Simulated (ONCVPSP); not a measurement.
# Cobalt: generating and testing an ONCV potential

Task: generate the file, and judge it by its errors in other configurations, its logarithmic derivatives, its ghosts and its cutoff.

Program: ONCVPSP 4.0.1.1 (patched build). Reference atom: PBEsol, scalar-relativistic, spherical and spin-unpolarised. All values are calculated.

### 1 Settings

Typed settings, in words:

```
element                 : cobalt (Co, Z = 27)
type                    : optimised norm-conserving Vanderbilt (ONCV)
frozen core             : [Ne]
valence charge          : 17
reference configuration : 3s2 3p6 3d7 4s2
partial waves           : 3s+4s: rc 1.10 bohr, ncon 4, nbas 7, qcut 9.3 1/bohr, 2 projectors; 3p: rc 0.80 bohr, ncon 4, nbas 8, qcut 8.4 1/bohr, 2 projectors, debl 2.5 Ha; 3d: rc 1.55 bohr, ncon 4, nbas 9, qcut 11.7 1/bohr, 2 projectors, debl 2.6 Ha
local potential         : polynomial inside 0.75 bohr (lpopt 5, dvloc0 6 Ha)
core correction         : not asked for
```

The outer shells as boxes (Hund's rule for the drawing; the calculation is spin-unpolarised):

```
[Ne] core
3s [↑↓]
3p [↑↓][↑↓][↑↓]
3d [↑↓][↑↓][↑ ][↑ ][↑ ]
4s [↑↓]
```

The nodes and maxima of the atom's own shells, from an earlier all-electron run, set the scale for the radii.

All-electron outer shells of the reference configuration (PBEsol, scalar-relativistic, ld1.x):

```json
{"shell": "2p", "level (eV)": "-769.45", "outermost node (bohr)": "–", "outermost maximum (bohr)": "0.17"}
{"shell": "3s", "level (eV)": "-102.14", "outermost node (bohr)": "0.31", "outermost maximum (bohr)": "0.66"}
{"shell": "3p", "level (eV)": "-65.51", "outermost node (bohr)": "0.28", "outermost maximum (bohr)": "0.68"}
{"shell": "3d", "level (eV)": "-8.23", "outermost node (bohr)": "–", "outermost maximum (bohr)": "0.66"}
{"shell": "4s", "level (eV)": "-5.49", "outermost node (bohr)": "0.96", "outermost maximum (bohr)": "2.32"}
{"shell": "4p", "level (eV)": "-1.25", "outermost node (bohr)": "1.05", "outermost maximum (bohr)": "3.21"}
```

### 2 Generation

Co.dat

```
# ATOM AND REFERENCE CONFIGURATION
# atsym  z   nc   nv     iexc    psfile
  Co 27.00    3    4  -116133      upf
#
#   n    l    f
    1    0    2.00
    2    0    2.00
    2    1    6.00
    3    0    2.00
    3    1    6.00
    3    2    7.00
    4    0    2.00
#
# PSEUDOPOTENTIAL AND OPTIMIZATION
# lmax
    2
#
#   l,   rc,      ep,       ncon, nbas, qcut
    0    1.10    0.00    4    7    9.30
    1    0.80    0.00    4    8    8.40
    2    1.55    0.00    4    9   11.70
#
# LOCAL POTENTIAL
# lloc, lpopt,  rc(5),   dvloc0
    4    5    0.75    6.00
#
# VANDERBILT-KLEINMAN-BYLANDER PROJECTORs
# l, nproj, debl
    0    2    4.00
    1    2    2.50
    2    2    2.60
#
# MODEL CORE CHARGE
# icmod, fcfact, rcfact
    0    0.00    0.00
#
# LOG DERIVATIVE ANALYSIS
# epsh1, epsh2, depsh
   -5.00    5.00    0.04
#
# OUTPUT GRID
# rlmax, drl
    6.00    0.01
#
# TEST CONFIGURATIONS
# ncnf
    4
# nvcnf
#   n    l    f
    4
    3    0    2.00
    3    1    6.00
    3    2    7.00
    4    0    1.00
#
    4
    3    0    2.00
    3    1    6.00
    3    2    7.00
    4    0    0.00
#
    4
    3    0    2.00
    3    1    6.00
    3    2    6.00
    4    0    0.00
#
    4
    3    0    2.00
    3    1    6.00
    3    2    8.00
    4    0    1.00
#
```

Started as:

```bash
$ oncvpsp.x < Co.dat > Co.out
```

The output, Co.out (without the consistency checks and plot data):

```text
ONCVPSP  (Optimized Norm-Conservinng Vanderbilt PSeudopotential)
scalar-relativistic version 4.0.1.1, modified

#   n    l    f        energy (Ha)
    1    0    2.00    -2.7876397E+02
    2    0    2.00    -3.3003638E+01
    2    1    6.00    -2.8276911E+01
    3    0    2.00    -3.7534896E+00
    3    1    6.00    -2.4074667E+00
    3    2    7.00    -3.0244096E-01
    4    0    2.00    -2.0173199E-01

Reference configufation results
  iterations    31
  all-electron total energy (Ha)   -1.39190198D+03

Begin loop to  construct optimized pseudo wave functions
and semi-local pseudopoentials for all angular momenta

Calculating optimized projector #   1

 for l=   0

    Fraction of norm inside rc  0.871503
    Optimizing pswf for qcut=   9.30 a_B^-1,  ecut=  43.26 Ha
    Residual kinetic energy error=  2.07D-04 Ha

    Energy error per electron        Cutoff
         Ha          eV             Ha
         0.01000     0.27211       29.17
         0.00100     0.02721       37.66
         0.00010     0.00272       60.60
         0.00001     0.00027      107.25

Calculating optimized projector #   2

 for l=   0

    Fraction of norm inside rc  0.029146
    Optimizing pswf for qcut=   9.30 a_B^-1,  ecut=  43.26 Ha
    Residual kinetic energy error=  5.67D-05 Ha

    Energy error per electron        Cutoff
         Ha          eV             Ha
         0.01000     0.27211       16.83
         0.00100     0.02721       32.13
         0.00010     0.00272       41.16
         0.00001     0.00027       69.83

   Wellstate for l =  1  n =  4
     eigenvalue =   0.0925
     asymptotic potential =   0.5925
     half-point radius =  4.7255

Calculating optimized projector #   1

 for l=   1

    Fraction of norm inside rc  0.538629
    Optimizing pswf for qcut=   8.39 a_B^-1,  ecut=  35.22 Ha
    Residual kinetic energy error=  1.75D-03 Ha

    Energy error per electron        Cutoff
         Ha          eV             Ha
         0.01000     0.27211       27.41
         0.00100     0.02721       59.63
         0.00010     0.00272      287.20
         0.00001     0.00027      336.18

Calculating optimized projector #   2

 for l=   1

    Fraction of norm inside rc  0.028448
    Optimizing pswf for qcut=   8.39 a_B^-1,  ecut=  35.22 Ha
    Residual kinetic energy error=  1.47D-04 Ha

    Energy error per electron        Cutoff
         Ha          eV             Ha
         0.01000     0.27211       19.75
         0.00100     0.02721       27.92
         0.00010     0.00272       47.85
         0.00001     0.00027      255.50

   Wellstate for l =  2  n =  5
     eigenvalue =   2.2976
     asymptotic potential =   2.7976
     half-point radius =  3.3112

Calculating optimized projector #   1

 for l=   2

    Fraction of norm inside rc  0.822999
    Optimizing pswf for qcut=  11.69 a_B^-1,  ecut=  68.32 Ha
    Residual kinetic energy error=  2.20D-07 Ha

    Energy error per electron        Cutoff
         Ha          eV             Ha
         0.01000     0.27211       39.92
         0.00100     0.02721       47.63
         0.00010     0.00272       54.10
         0.00001     0.00027       59.11

Calculating optimized projector #   2

 for l=   2

    Fraction of norm inside rc  0.125643
    Optimizing pswf for qcut=  11.69 a_B^-1,  ecut=  68.32 Ha
    Residual kinetic energy error=  4.82D-07 Ha

    Energy error per electron        Cutoff
         Ha          eV             Ha
         0.01000     0.27211       40.57
         0.00100     0.02721       49.58
         0.00010     0.00272       56.47
         0.00001     0.00027       62.10

Construct Vanderbilt / Kleinmman-Bylander projectors

B matrix Hermiticity error, ll=   0
   1   2    3.6866E-04

  Orthonormal projector coefficients  1.7134E+01  2.8594E+00

B matrix Hermiticity error, ll=   1
   1   2    2.5298E-04

  Orthonormal projector coefficients  1.1379E+01  3.1939E+00

B matrix Hermiticity error, ll=   2
   1   2   -2.3235E-04

  Orthonormal projector coefficients -5.7385E+00 -2.2488E+00

Pseudoatom total energy -142.665552

Diagnostic tests using Vanderbilt-Kleinman-Bylander pseudopotentials
  1 or more projectors used as specified by nproj input data

   l    rcore       rmatch      e in        delta e   norm test  slope test

   0   1.1033030   1.1368017  -3.7534896  -0.0000054   1.0001939   1.0001998
   0   1.1033030   1.1368017  -0.2017320   0.0000083   1.0000795   1.0000681

   1   0.8035295   0.8279264  -2.4074667  -0.0000568   1.0001904   1.0002812
   1   0.8035295   0.8279264   0.0925333   0.0000513   1.0004441   1.0004441

   2   1.5515998   1.5987097  -0.3024410  -0.0000024   1.0000966   1.0001057
   2   1.5515998   1.5987097   2.2975590   0.0000504   1.0001526   1.0001526

 Testing for bound ghosts
   n   l    E NL Schr. Eq   E Basis Diag.   E Cutoff

   1   0       -3.753495       -3.753459    155.44
   2   0       -0.201724        0.110841    155.44

   2   1       -2.407524       -2.398795    467.36

   3   2       -0.302443       -0.300915    184.24

 Testing for highly-localized positive-energy ghosts
       l    <radius>/rc     E Basis Diag.   E Cutoff

Test configuration 0

   n   l     f        eae           eps        diff
   1   0  2.0000 -278.76397181
   2   0  2.0000  -33.00363803
   2   1  6.0000  -28.27691133
   3   0  2.0000   -3.75348965   -3.75349506   -5.41D-06
   3   1  6.0000   -2.40746673   -2.40752357   -5.68D-05
   3   2  7.0000   -0.30244096   -0.30244333   -2.36D-06
   4   0  2.0000   -0.20173199   -0.20172370    8.29D-06

    Total energies and differences
      AE_ref= -1.39190198D+03  AE_tst= -1.39190198D+03  dif=  0.00D+00
      PS_ref= -1.42665552D+02  PS_tst= -1.42665552D+02  dif=  3.61D-12
      PSP excitation error= -3.61D-12

Test configuration 1

   n   l     f        eae           eps        diff
   1   0  2.0000 -279.09026526
   2   0  2.0000  -33.32272460
   2   1  6.0000  -28.59660549
   3   0  2.0000   -4.07783580   -4.07794294   -1.07D-04
   3   1  6.0000   -2.73232393   -2.73240393   -8.00D-05
   3   2  7.0000   -0.62431928   -0.62477568   -4.56D-04
   4   0  1.0000   -0.46887389   -0.46872906    1.45D-04

    Total energies and differences
      AE_ref= -1.39190198D+03  AE_tst= -1.39156955D+03  dif=  3.32D-01
      PS_ref= -1.42665552D+02  PS_tst= -1.42333153D+02  dif=  3.32D-01
      PSP excitation error=  3.21D-05

Test configuration 2

   n   l     f        eae           eps        diff
   1   0  2.0000 -279.46978424
   2   0  2.0000  -33.69111342
   2   1  6.0000  -28.96592460
   3   0  2.0000   -4.45274465   -4.45316407   -4.19D-04
   3   1  6.0000   -3.10755214   -3.10781577   -2.64D-04
   3   2  7.0000   -0.99352301   -0.99472883   -1.21D-03

    Total energies and differences
      AE_ref= -1.39190198D+03  AE_tst= -1.39095592D+03  dif=  9.46D-01
      PS_ref= -1.42665552D+02  PS_tst= -1.41719741D+02  dif=  9.46D-01
      PSP excitation error=  2.48D-04

Test configuration 3

   n   l     f        eae           eps        diff
   1   0  2.0000 -280.20169538
   2   0  2.0000  -34.44499710
   2   1  6.0000  -29.71778738
   3   0  2.0000   -5.16071009   -5.16054080    1.69D-04
   3   1  6.0000   -3.80682645   -3.80655232    2.74D-04
   3   2  6.0000   -1.65852407   -1.65524095    3.28D-03

    Total energies and differences
      AE_ref= -1.39190198D+03  AE_tst= -1.38963893D+03  dif=  2.26D+00
      PS_ref= -1.42665552D+02  PS_tst= -1.40403119D+02  dif=  2.26D+00
      PSP excitation error=  6.22D-04

Test configuration 4

   n   l     f        eae           eps        diff
   1   0  2.0000 -278.59022778
   2   0  2.0000  -32.80840336
   2   1  6.0000  -28.08378250
   3   0  2.0000   -3.57704780   -3.57648046    5.67D-04
   3   1  6.0000   -2.23596774   -2.23509929    8.68D-04
   3   2  8.0000   -0.15646186   -0.15696076   -4.99D-04
   4   0  1.0000   -0.16090439   -0.16038610    5.18D-04

    Total energies and differences
      AE_ref= -1.39190198D+03  AE_tst= -1.39194663D+03  dif= -4.47D-02
      PS_ref= -1.42665552D+02  PS_tst= -1.42710861D+02  dif= -4.53D-02
      PSP excitation error=  6.57D-04
```

Run time: 5.8 s. Hardware: 1 thread of Neoverse-N1, shared host.

Partial waves on a coarse radial grid (AE all-electron, PS pseudo):

```
r (bohr)   3d AE   3d PS    3p AE   3p PS
   0.078  0.0460  0.0058  -0.4701  0.0428
   0.155  0.2027  0.0427  -0.6080  0.1592
   0.232  0.4056  0.1314  -0.3036  0.3316
   0.310  0.5981  0.2770   0.1556  0.5410
   0.388  0.7503  0.4637   0.5784  0.7527
   0.465  0.8553  0.6607   0.8883  0.9340
   0.542  0.9186  0.8393   1.0813  1.0744
   0.620  0.9477  0.9754   1.1748  1.1642
   0.698  0.9503  1.0519   1.1909  1.1885
   0.775  0.9345  1.0693   1.1552  1.1549
   0.852  0.9064  1.0401   1.0873  1.0871
   0.930  0.8702  0.9798   1.0003  1.0001
   1.008  0.8293  0.9061   0.9054  0.9052
   1.085  0.7868  0.8332   0.8106  0.8104
   1.162  0.7437  0.7675   0.7190  0.7189
   1.240  0.7005  0.7103   0.6320  0.6319
   1.318  0.6585  0.6615   0.5522  0.5521
   1.395  0.6186  0.6191   0.4810  0.4809
   1.472  0.5806  0.5805   0.4174  0.4174
   1.550  0.5440  0.5440   0.3604  0.3603
   1.628  0.5096  0.5096   0.3103  0.3102
   1.705  0.4777  0.4776   0.2671  0.2671
   1.782  0.4477  0.4476   0.2295  0.2295
   1.860  0.4192  0.4192   0.1965  0.1965
   1.938  0.3926  0.3926   0.1680  0.1680
   2.015  0.3681  0.3680   0.1438  0.1437
```

### 3 Transferability, from the output's test configurations

Excitation and ionisation energies from 3s2 3p6 3d7 4s2, with the error of the potential.

| valence configuration | charge | ΔE all-electron (eV) | error AE − PS (meV) |
| --- | --- | --- | --- |
| 3s2 3p6 3d7 4s1 | +1 | 9.046 | +0.9 |
| 3s2 3p6 3d7 4s0 | +2 | 25.744 | +6.7 |
| 3s2 3p6 3d6 4s0 | +3 | 61.581 | +17 |
| 3s2 3p6 3d8 4s1 | 0 | -1.215 | +18 |

### 4 Does it scatter like the atom?

Taken from the files of the generation run. The phase is arctan(r·R′/R) of the radial function R, unwrapped, with energies in Ha. A pole is an energy at which the radial function vanishes at the test radius. The pseudo phase is shifted by a multiple of π to meet the all-electron one at the reference energy. Levels narrower than the energy grid can be missing from the poles. The last column is the largest difference on the grid between −0.5 and +0.5 Ha.

```tsv
channel	radius (bohr)	reference (Ha)	poles AE	poles PS	window around the reference with phases within 0.05 rad (Ha)	largest difference near zero (rad)
s	1.12	-0.20	-2.15	-2.15	the whole range	0.000
p	0.81	-2.41	4.84	4.84	the whole range	0.000
d	1.57	-0.30	0.18	0.18	the whole range	0.000
```

Phases (rad) along the scan:

```
E (Ha)    d AE    d PS    s AE    s PS
 -4.96   1.320   1.320  -0.422  -0.422
 -4.48   1.303   1.303  -0.889  -0.889
 -4.00   1.283   1.283  -1.169  -1.169
 -3.52   1.257   1.257  -1.335  -1.335
 -3.04   1.223   1.223  -1.443  -1.443
 -2.56   1.176   1.176  -1.519  -1.519
 -2.08   1.103   1.104  -1.578  -1.578
 -1.60   0.973   0.974  -1.626  -1.626
 -1.12   0.657   0.657  -1.669  -1.669
 -0.64  -0.397  -0.397  -1.707  -1.707
 -0.16  -1.333  -1.333  -1.745  -1.745
  0.32  -1.639  -1.639  -1.784  -1.784
  0.80  -1.821  -1.821  -1.825  -1.825
  1.28  -2.009  -2.009  -1.871  -1.871
  1.76  -2.301  -2.301  -1.924  -1.924
  2.24  -2.869  -2.869  -1.988  -1.988
  2.72  -3.634  -3.634  -2.068  -2.068
  3.20  -4.096  -4.096  -2.173  -2.174
  3.68  -4.321  -4.320  -2.318  -2.320
  4.16  -4.446  -4.445  -2.520  -2.524
  4.64  -4.526  -4.525  -2.800  -2.808
```

### 5 Plane-wave cutoff and ghosts

Read off the output, the cutoffs (Ha) at which the residual kinetic energy of the hardest occupied pseudo-wave falls to 1 and 0.1 mHa per electron: 60 Ha and 287 Ha.

The program's own ghost test: no bound ghost flagged; no localised positive-energy state flagged.

Cutoff (Ha) at which the first wave of each channel reaches a given error (Ha per electron):

```
  error      s      p     d
1.0e-02   29.2   27.4  39.9
3.2e-03   33.7   31.5  44.0
1.0e-03   37.7   59.6  47.6
3.2e-04   41.8  184.5  51.1
1.0e-04   60.6  287.2  54.1
3.2e-05   95.6  313.7  56.6
1.0e-05  107.3  336.2  59.1
```

### 6 Results

| quantity | value |
| --- | --- |
| cutoffs for 1 and 0.1 mHa per electron, occupied waves | 60 Ha and 287 Ha |
| bound ghosts | none found |
| GHOST(+) flags | none at low energy |
| largest test error (AE − PS) | +18 meV, for 3s2 3p6 3d8 4s1 |
| largest phase difference near zero energy, channels read | 0.000 rad |

In words: The worst unpolarised test, 3s2 3p6 3d8 4s1, is off by 18 meV on 1.2 eV; by total energies transferability rates as good. It counts as hard, with 60 Ha needed at the looser tolerance. The tighter tolerance needs 287 Ha, and converged work needs a cutoff nearer that. At the looser tolerance the 3p wave is the slowest; 3d needs 48 Ha. No bound ghost shows below the valence levels. Near zero energy the phases of the channels with partial waves agree within 0.001 rad.
